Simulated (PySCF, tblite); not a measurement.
# C₂H₅AlCl₂: bond homolysis, part 3 of 3

tblite 0.8.0 and PySCF 2.14.0. Atoms count from 0. The steps go on from the part before.

## 18. Relaxing the molecule with GFN2-xTB

This step treats C2H4AlCl2 radical, labelled `C[CH][Al]([Cl])[Cl]` (the label fixes atoms and charge, not where charge and spin sit).

The job: settings as JSON, then the geometry in Å.

```
{"job": {"kind": "relax", "xc": "GFN2-xTB", "basis": "xTB"}, "charge": 0, "multiplicity": 2}
C     -1.325600     0.234800    -0.019700
C     -0.125000    -0.626800     0.201600
Al     1.616200     0.182500    -0.153800
Cl     1.716600     2.165100    -0.921700
Cl     3.401400    -0.837100     0.159900
H     -1.340500     1.142100     0.606600
H     -1.400000     0.592100    -1.069300
H     -2.265500    -0.290000     0.209200
H     -0.151800    -1.564900    -0.384800
```

The program printed:

```text
step      E/eV     max force
  0    -449.93708    1.131
  1    -450.00620    0.985
  2    -450.09768    0.729
  3    -450.11493    0.535
  4    -450.14486    0.399
  5    -450.15300    0.342
  6    -450.18307    0.336
  7    -450.19709    0.338
  8    -450.20849    0.321
  9    -450.21933    0.300
 10    -450.22865    0.270
 11    -450.23378    0.233
 12    -450.23719    0.197
 13    -450.24034    0.239
 14    -450.24440    0.210
 15    -450.24660    0.111
 16    -450.24746    0.078
 17    -450.24798    0.069
 18    -450.24869    0.092
 19    -450.24952    0.088
 20    -450.25025    0.067
 21    -450.25074    0.066
 22    -450.25118    0.070
 23    -450.25181    0.085
 24    -450.25277    0.093
 25    -450.25384    0.101
 26    -450.25475    0.093
 27    -450.25554    0.101
 28    -450.25647    0.141
 29    -450.25774    0.128
 30    -450.25935    0.147
 31    -450.26122    0.135
 32    -450.26352    0.148
 33    -450.26650    0.207
 34    -450.27011    0.164
 35    -450.27251    0.137
 36    -450.27351    0.071
 37    -450.27410    0.092
 38    -450.27455    0.061
 39    -450.27526    0.120
 40    -450.27580    0.068
 41    -450.27639    0.055
 42    -450.27694    0.064
 43    -450.27785    0.083
 44    -450.27859    0.082
 45    -450.27934    0.084
 46    -450.28016    0.093
 47    -450.28158    0.109
 48    -450.28376    0.122
 49    -450.28619    0.150
 50    -450.28757    0.191
 51    -450.28751    0.226
 52    -450.29020    0.102
 53    -450.29088    0.082
 54    -450.29337    0.110
 55    -450.29497    0.091
 56    -450.29724    0.144
 57    -450.29899    0.151
 58    -450.30101    0.172
 59    -450.30446    0.145
 60    -450.31119    0.166
 61    -450.31407    0.162
 62    -450.31566    0.099
 63    -450.31672    0.081
 64    -450.31759    0.118
 65    -450.31847    0.108
 66    -450.31952    0.064
 67    -450.31982    0.053
 68    -450.32002    0.038
 69    -450.32018    0.041
 70    -450.32044    0.050
 71    -450.32074    0.060
 72    -450.32100    0.044
 73    -450.32110    0.027
 74    -450.32114    0.027
 75    -450.32115    0.009
```

Relaxation path: (not every step is listed)

| step | energy from step 0 (eV) | largest force (eV/Å) |
| --- | --- | --- |
| 0 | 0.0000 | 1.1309 |
| 1 | -0.0691 | 0.9852 |
| 2 | -0.1606 | 0.7288 |
| 3 | -0.1779 | 0.5348 |
| 4 | -0.2078 | 0.3994 |
| 5 | -0.2159 | 0.3416 |
| 6 | -0.2460 | 0.3355 |
| 7 | -0.2600 | 0.3381 |
| 8 | -0.2714 | 0.3210 |
| 14 | -0.3073 | 0.2097 |
| 20 | -0.3132 | 0.0674 |
| 26 | -0.3177 | 0.0933 |
| 32 | -0.3264 | 0.1482 |
| 38 | -0.3375 | 0.0605 |
| 44 | -0.3415 | 0.0820 |
| 50 | -0.3505 | 0.1914 |
| 56 | -0.3602 | 0.1441 |
| 62 | -0.3786 | 0.0994 |
| 68 | -0.3829 | 0.0381 |
| 70 | -0.3834 | 0.0502 |
| 71 | -0.3837 | 0.0605 |
| 72 | -0.3839 | 0.0442 |
| 73 | -0.3840 | 0.0275 |
| 74 | -0.3841 | 0.0269 |
| 75 | -0.3841 | 0.0094 |

Close pairs (by a distance rule), those that changed most:

| bond | before (Å) | after (Å) | change (Å) |
| --- | --- | --- | --- |
| Al2–Cl3 | 2.128 | 2.035 | -0.093 |
| Al2–Cl4 | 2.080 | 2.032 | -0.047 |
| C1–H8 | 1.107 | 1.088 | -0.019 |
| C0–H6 | 1.111 | 1.094 | -0.017 |
| C0–H5 | 1.103 | 1.088 | -0.014 |
| C0–C1 | 1.494 | 1.484 | -0.010 |
| C1–Al2 | 1.953 | 1.944 | -0.008 |
| C0–H7 | 1.101 | 1.094 | -0.006 |

The end geometry stands in the next job.

## 19. Vibrational analysis with GFN2-xTB

The job: settings as JSON, then the geometry in Å.

```
{"job": {"kind": "ir", "xc": "GFN2-xTB", "basis": "xTB"}, "charge": 0, "multiplicity": 2}
C     -1.357756     0.235524    -0.167253
C     -0.092726    -0.540579    -0.145425
Al     1.681315     0.255424    -0.135376
Cl     1.874350     2.280726    -0.088850
Cl     3.359659    -0.889751    -0.172790
H     -1.170050     1.307372    -0.160534
H     -1.946867    -0.013698    -1.055328
H     -1.983856    -0.018361     0.693431
H     -0.238085    -1.618859    -0.139936
```

The program printed:

```text
mode    cm-1     km/mol
  1      78.9      1.24
  2      89.5      0.02
  3     122.5      7.72
  4     137.2      1.93
  5     225.7      7.42
  6     250.8     24.56
  7     425.2      9.61
  8     467.7     18.41
  9     613.9    138.21
 10     670.4    128.88
 11     922.0      3.98
 12     953.3     15.47
 13    1134.2      2.29
 14    1236.8     24.46
 15    1372.0     19.96
 16    1448.7      4.21
 17    1459.3      3.38
 18    2919.8      9.57
 19    2947.7     17.62
 20    2970.4     33.97
 21    3022.7     24.69
ZPE 140.374  H(298)-E 163.046  G(298)-E 51.899 kJ/mol  S 372.79 J/(mol K)
```

Which atoms move in the most intense modes:

| cm⁻¹ | km/mol | atoms |
| --- | --- | --- |
| 251 | 24.6 | C0 28 %, C1 28 %, Cl4 19 % |
| 468 | 18.4 | H8 73 %, C1 22 % |
| 614 | 138.2 | Al2 67 %, Cl4 18 %, Cl3 14 % |
| 670 | 128.9 | Al2 48 %, C1 29 % |
| 1237 | 24.5 | H8 40 %, C1 31 %, C0 11 % |
| 1372 | 20.0 | H6 33 %, H7 33 %, H5 19 %, C0 15 % |
| 2970 | 34.0 | H8 92 % |
| 3023 | 24.7 | H5 93 % |

## 20. Geometry optimisation at PBE0-D3(BJ)/def2-SVP

This step treats C2H4AlCl2 radical, labelled `C[CH][Al]([Cl])[Cl]` (the label fixes atoms and charge, not where charge and spin sit).

The job, as its differences from that of step 19:

```diff
@@ -1,2 +1,2 @@
-{"job": {"kind": "ir", "xc": "GFN2-xTB", "basis": "xTB"}, "charge": 0, "multiplicity": 2}
+{"job": {"xc": "PBE0", "basis": "def2-SVP", "d3": "d3bj", "grid": 1, "kind": "geom"}, "charge": 0, "multiplicity": 2}
 C     -1.357756     0.235524    -0.167253
```

The program printed:

```text
step   0  E = -1240.61697590  max force = 0.032859
step   1  E = -1240.62072862  max force = 0.004186
step   2  E = -1240.62092078  max force = 0.001918
step   3  E = -1240.62042411  max force = 0.004901
step   4  E = -1240.62079648  max force = 0.002594
step   5  E = -1240.62078827  max force = 0.003891
step   6  E = -1240.62089549  max force = 0.001360
step   7  E = -1240.62093816  max force = 0.000457
step   8  E = -1240.62095865  max force = 0.000346
step   9  E = -1240.62096759  max force = 0.000404
optimisation converged
```

Run time: 54 s. Hardware: 1 thread of Arm Neoverse V2, shared host.

Along the way: (the energy doesn't fall at every step)

| step | energy from step 0 (eV) | largest force component (eV/Å) |
| --- | --- | --- |
| 0 | 0.0000 | 1.6897 |
| 1 | -0.1021 | 0.2153 |
| 2 | -0.1073 | 0.0986 |
| 3 | -0.0938 | 0.2520 |
| 4 | -0.1040 | 0.1334 |
| 5 | -0.1037 | 0.2001 |
| 6 | -0.1067 | 0.0699 |
| 7 | -0.1078 | 0.0235 |
| 8 | -0.1084 | 0.0178 |
| 9 | -0.1086 | 0.0208 |

Close pairs (by a distance rule), those that changed most:

| bond | before (Å) | after (Å) | change (Å) |
| --- | --- | --- | --- |
| Al2–Cl3 | 2.035 | 2.099 | +0.064 |
| Al2–Cl4 | 2.032 | 2.094 | +0.062 |
| C1–Al2 | 1.944 | 1.907 | -0.037 |
| C0–H6 | 1.094 | 1.106 | +0.012 |
| C0–H7 | 1.094 | 1.106 | +0.012 |
| C1–H8 | 1.088 | 1.100 | +0.012 |
| C0–H5 | 1.088 | 1.100 | +0.012 |
| C0–C1 | 1.484 | 1.488 | +0.004 |

The next job starts from the end point, and lists it.

| at the end point | value |
| --- | --- |
| point group (found at 0.08 Å tolerance) | Cs |
| rotational constants (GHz, main isotopes) | 2.545, 1.649, 1.007 |
| dipole moment (D) | 2.65 |
| ⟨S²⟩ | 0.754 |

## 21. Single point (C2H4AlCl2 radical, C[CH][Al]([Cl])[Cl]): M06-2X/def2-TZVP

Geometry: PBE0-D3(BJ)/def2-SVP.

The job: settings as JSON, then the geometry in Å.

```
{"job": {"kind": "sp", "xc": "M06-2X", "basis": "def2-TZVP", "grid": 3}, "charge": 0, "multiplicity": 2}
C     -1.339430     0.222657     0.133365
C     -0.073819    -0.513803    -0.130105
Al     1.633137     0.258662    -0.485523
Cl     1.860789     2.343846    -0.553951
Cl     3.330549    -0.916047    -0.839863
H     -1.219023     1.315729     0.120090
H     -2.112465    -0.042179    -0.612701
H     -1.768123    -0.061344     1.112785
H     -0.166428    -1.609710    -0.111452
```

The program printed:

```text
coarse grid: 39232 points
cycle   1  E = -1241.4850313056  dE =  3.042e-01  |g| = 2.462e-01  |ddm| = 1.645e+00
cycle   2  E = -1241.5028880062  dE = -1.786e-02  |g| = 2.086e-01  |ddm| = 4.266e-01
cycle   3  E = -1241.5238482372  dE = -2.096e-02  |g| = 2.500e-02  |ddm| = 1.949e-01
cycle   4  E = -1241.5242934159  dE = -4.452e-04  |g| = 8.986e-03  |ddm| = 3.247e-02
cycle   5  E = -1241.5243606993  dE = -6.728e-05  |g| = 3.872e-03  |ddm| = 1.172e-02
cycle   6  E = -1241.5243752995  dE = -1.460e-05  |g| = 1.247e-03  |ddm| = 5.141e-03
cycle   7  E = -1241.5243773228  dE = -2.023e-06  |g| = 7.064e-04  |ddm| = 2.239e-03
final grid: 124408 points
cycle   8  E = -1241.5261005834  dE = -1.192e-05  |g| = 2.810e-03  |ddm| = 1.340e-02
cycle   9  E = -1241.5261015361  dE = -9.527e-07  |g| = 2.070e-03  |ddm| = 3.476e-03
cycle  10  E = -1241.5261031411  dE = -1.605e-06  |g| = 2.328e-04  |ddm| = 1.736e-03
cycle  11  E = -1241.5261031734  dE = -3.225e-08  |g| = 7.134e-05  |ddm| = 2.486e-04
cycle  12  E = -1241.5261031804  dE = -7.014e-09  |g| = 2.489e-05  |ddm| = 1.280e-04
converged SCF energy = -1241.5261031804
```

Run time: 27 s. Hardware: 1 thread of Arm Neoverse V2, shared host; peak memory 0.87 GiB.

## 22. Bond homolysis: M06-2X/def2-TZVP

This step combines the energies above: geometries from PBE0-D3(BJ)/def2-SVP, zero-point and thermal terms from GFN2-xTB.

The job: settings as JSON, then the geometry in Å.

```
{"job": {"kind": "bd", "cap": 8, "geom": {"xc": "PBE0", "basis": "def2-SVP", "d3": "d3bj", "grid": 1}, "level": {"xc": "M06-2X", "basis": "def2-TZVP", "grid": 3}}, "charge": 0, "multiplicity": 1}
C     -1.341827     0.240883    -0.014430
C     -0.114235    -0.635450     0.224593
Al     1.598757     0.190118    -0.157026
Cl     1.719115     2.150462    -0.901094
Cl     3.404613    -0.833210     0.148560
H     -1.329474     1.143811     0.615398
H     -1.400391     0.586294    -1.058314
H     -2.276930    -0.299002     0.204182
H     -0.074263    -0.995809     1.268823
H     -0.160768    -1.558095    -0.383571
```

Output (the driver's rows laid out field by field):

```text
homolysis bond by bond, M06-2X/def2-TZVP // PBE0-D3(BJ)/def2-SVP

row 1
  atoms                   2 3
  elements                Al Cl
  length                  2.1003
  fragments               formula C2H5AlCl, charge 0, multiplicity 2, smiles C[CH2][Al][Cl], kept yes, pieces 1, point_group Cs, largest_spin Al 0.775; formula Cl, charge 0, multiplicity 2, smiles [Cl], kept yes, pieces 1
  electronic              497.59
  zero_kelvin             490.27
  enthalpy                493.06
  free_energy             451.91

row 2
  atoms                   1 2
  elements                C Al
  length                  1.9395
  fragments               formula C2H5, charge 0, multiplicity 2, smiles [CH2]C, kept yes, pieces 1, point_group Cs, largest_spin C 1.038; formula AlCl2, charge 0, multiplicity 2, smiles [Cl][Al][Cl], kept yes, pieces 1, point_group C2v, largest_spin Al 0.821
  electronic              330.72
  zero_kelvin             316.15
  enthalpy                319.27
  free_energy             266.17

row 3
  atoms                   0 1
  elements                C C
  length                  1.5271
  fragments               formula CH3, charge 0, multiplicity 2, smiles [CH3], kept yes, pieces 1, point_group D3h, largest_spin C 1.111; formula CH2AlCl2, charge 0, multiplicity 2, smiles [CH2][Al]([Cl])[Cl], kept yes, pieces 1, point_group C2v, largest_spin C 0.975
  electronic              376.43
  zero_kelvin             343.89
  enthalpy                350.55
  free_energy             302.26

row 4
  atoms                   0 5
  elements                C H
  length                  1.101
  fragments               formula C2H4AlCl2, charge 0, multiplicity 2, smiles [CH2][CH2][Al]([Cl])[Cl], kept yes, pieces 1, point_group Cs, largest_spin C 0.966; formula H, charge 0, multiplicity 2, smiles [H], kept yes, pieces 1
  electronic              435.1
  zero_kelvin             397.5
  enthalpy                404.13
  free_energy             367.9

row 5
  atoms                   1 8
  elements                C H
  length                  1.1054
  fragments               formula C2H4AlCl2, charge 0, multiplicity 2, smiles C[CH][Al]([Cl])[Cl], kept yes, pieces 1, point_group Cs, largest_spin C 0.887; formula H, charge 0, multiplicity 2, smiles [H], kept yes, pieces 1
  electronic              413.46
  zero_kelvin             379.66
  enthalpy                385.54
  free_energy             350.55
```

Run time: 5.7 min. Hardware: 1 thread of Arm Neoverse V2, shared host; peak memory 0.87 GiB.

Some single points behind these values are not shown above.

Dissociation energies (kJ/mol, gas phase, 298 K for the thermal columns):

| bond | fragments | electronic | enthalpy | free energy |
| --- | --- | --- | --- | --- |
| Al2–Cl3 | C[CH2][Al][Cl] + [Cl] | 497.6 | 493.1 | 451.9 |
| C1–Al2 | [CH2]C + [Cl][Al][Cl] | 330.7 | 319.3 | 266.2 |
| C0–C1 | [CH3] + [CH2][Al]([Cl])[Cl] | 376.4 | 350.6 | 302.3 |
| C0–H5 | [CH2][CH2][Al]([Cl])[Cl] + [H] | 435.1 | 404.1 | 367.9 |
| C1–H8 | C[CH][Al]([Cl])[Cl] + [H] | 413.5 | 385.5 | 350.6 |

## 23. Summary of results

The summary covers parts 1 to 3.

| quantity | value |
| --- | --- |
| strongest single infrared mode (GFN2-xTB) | 605 cm⁻¹, 126 km/mol |
| zero-point energy (GFN2-xTB) | 41.6 kcal/mol |
| rotational constants (main isotopes) | 2.58, 1.64, 1.01 GHz |
| bond enthalpy (ΔH), Al2–Cl3 (M06-2X/def2-TZVP) | 493.1 kJ/mol |
| bond enthalpy (ΔH), C1–Al2 (M06-2X/def2-TZVP) | 319.3 kJ/mol |
| bond enthalpy (ΔH), C0–C1 (M06-2X/def2-TZVP) | 350.6 kJ/mol |
| bond enthalpy (ΔH), C0–H5 (M06-2X/def2-TZVP) | 404.1 kJ/mol |
| bond enthalpy (ΔH), C1–H8 (M06-2X/def2-TZVP) | 385.5 kJ/mol |

In words: All 24 modes are real, so the xTB geometry is a minimum. The strongest single mode, at 605 cm⁻¹, moves mainly Al2. GFN2-xTB is a fitted tight-binding method: band positions and strengths are rough. Its intensities can rank the bands wrongly. Relaxing lowered the energy by 0.133 eV in 9 steps; the close pair that moved most is C1–Al2, from 2.007 to 1.939 Å (PBE0/def2-SVP). No frequency check was run at this level, so the end point may be a saddle. At M06-2X/def2-TZVP the bond enthalpy (ΔH) runs from 319.3 kJ/mol (C1–Al2) to 493.1 kJ/mol (Al2–Cl3).
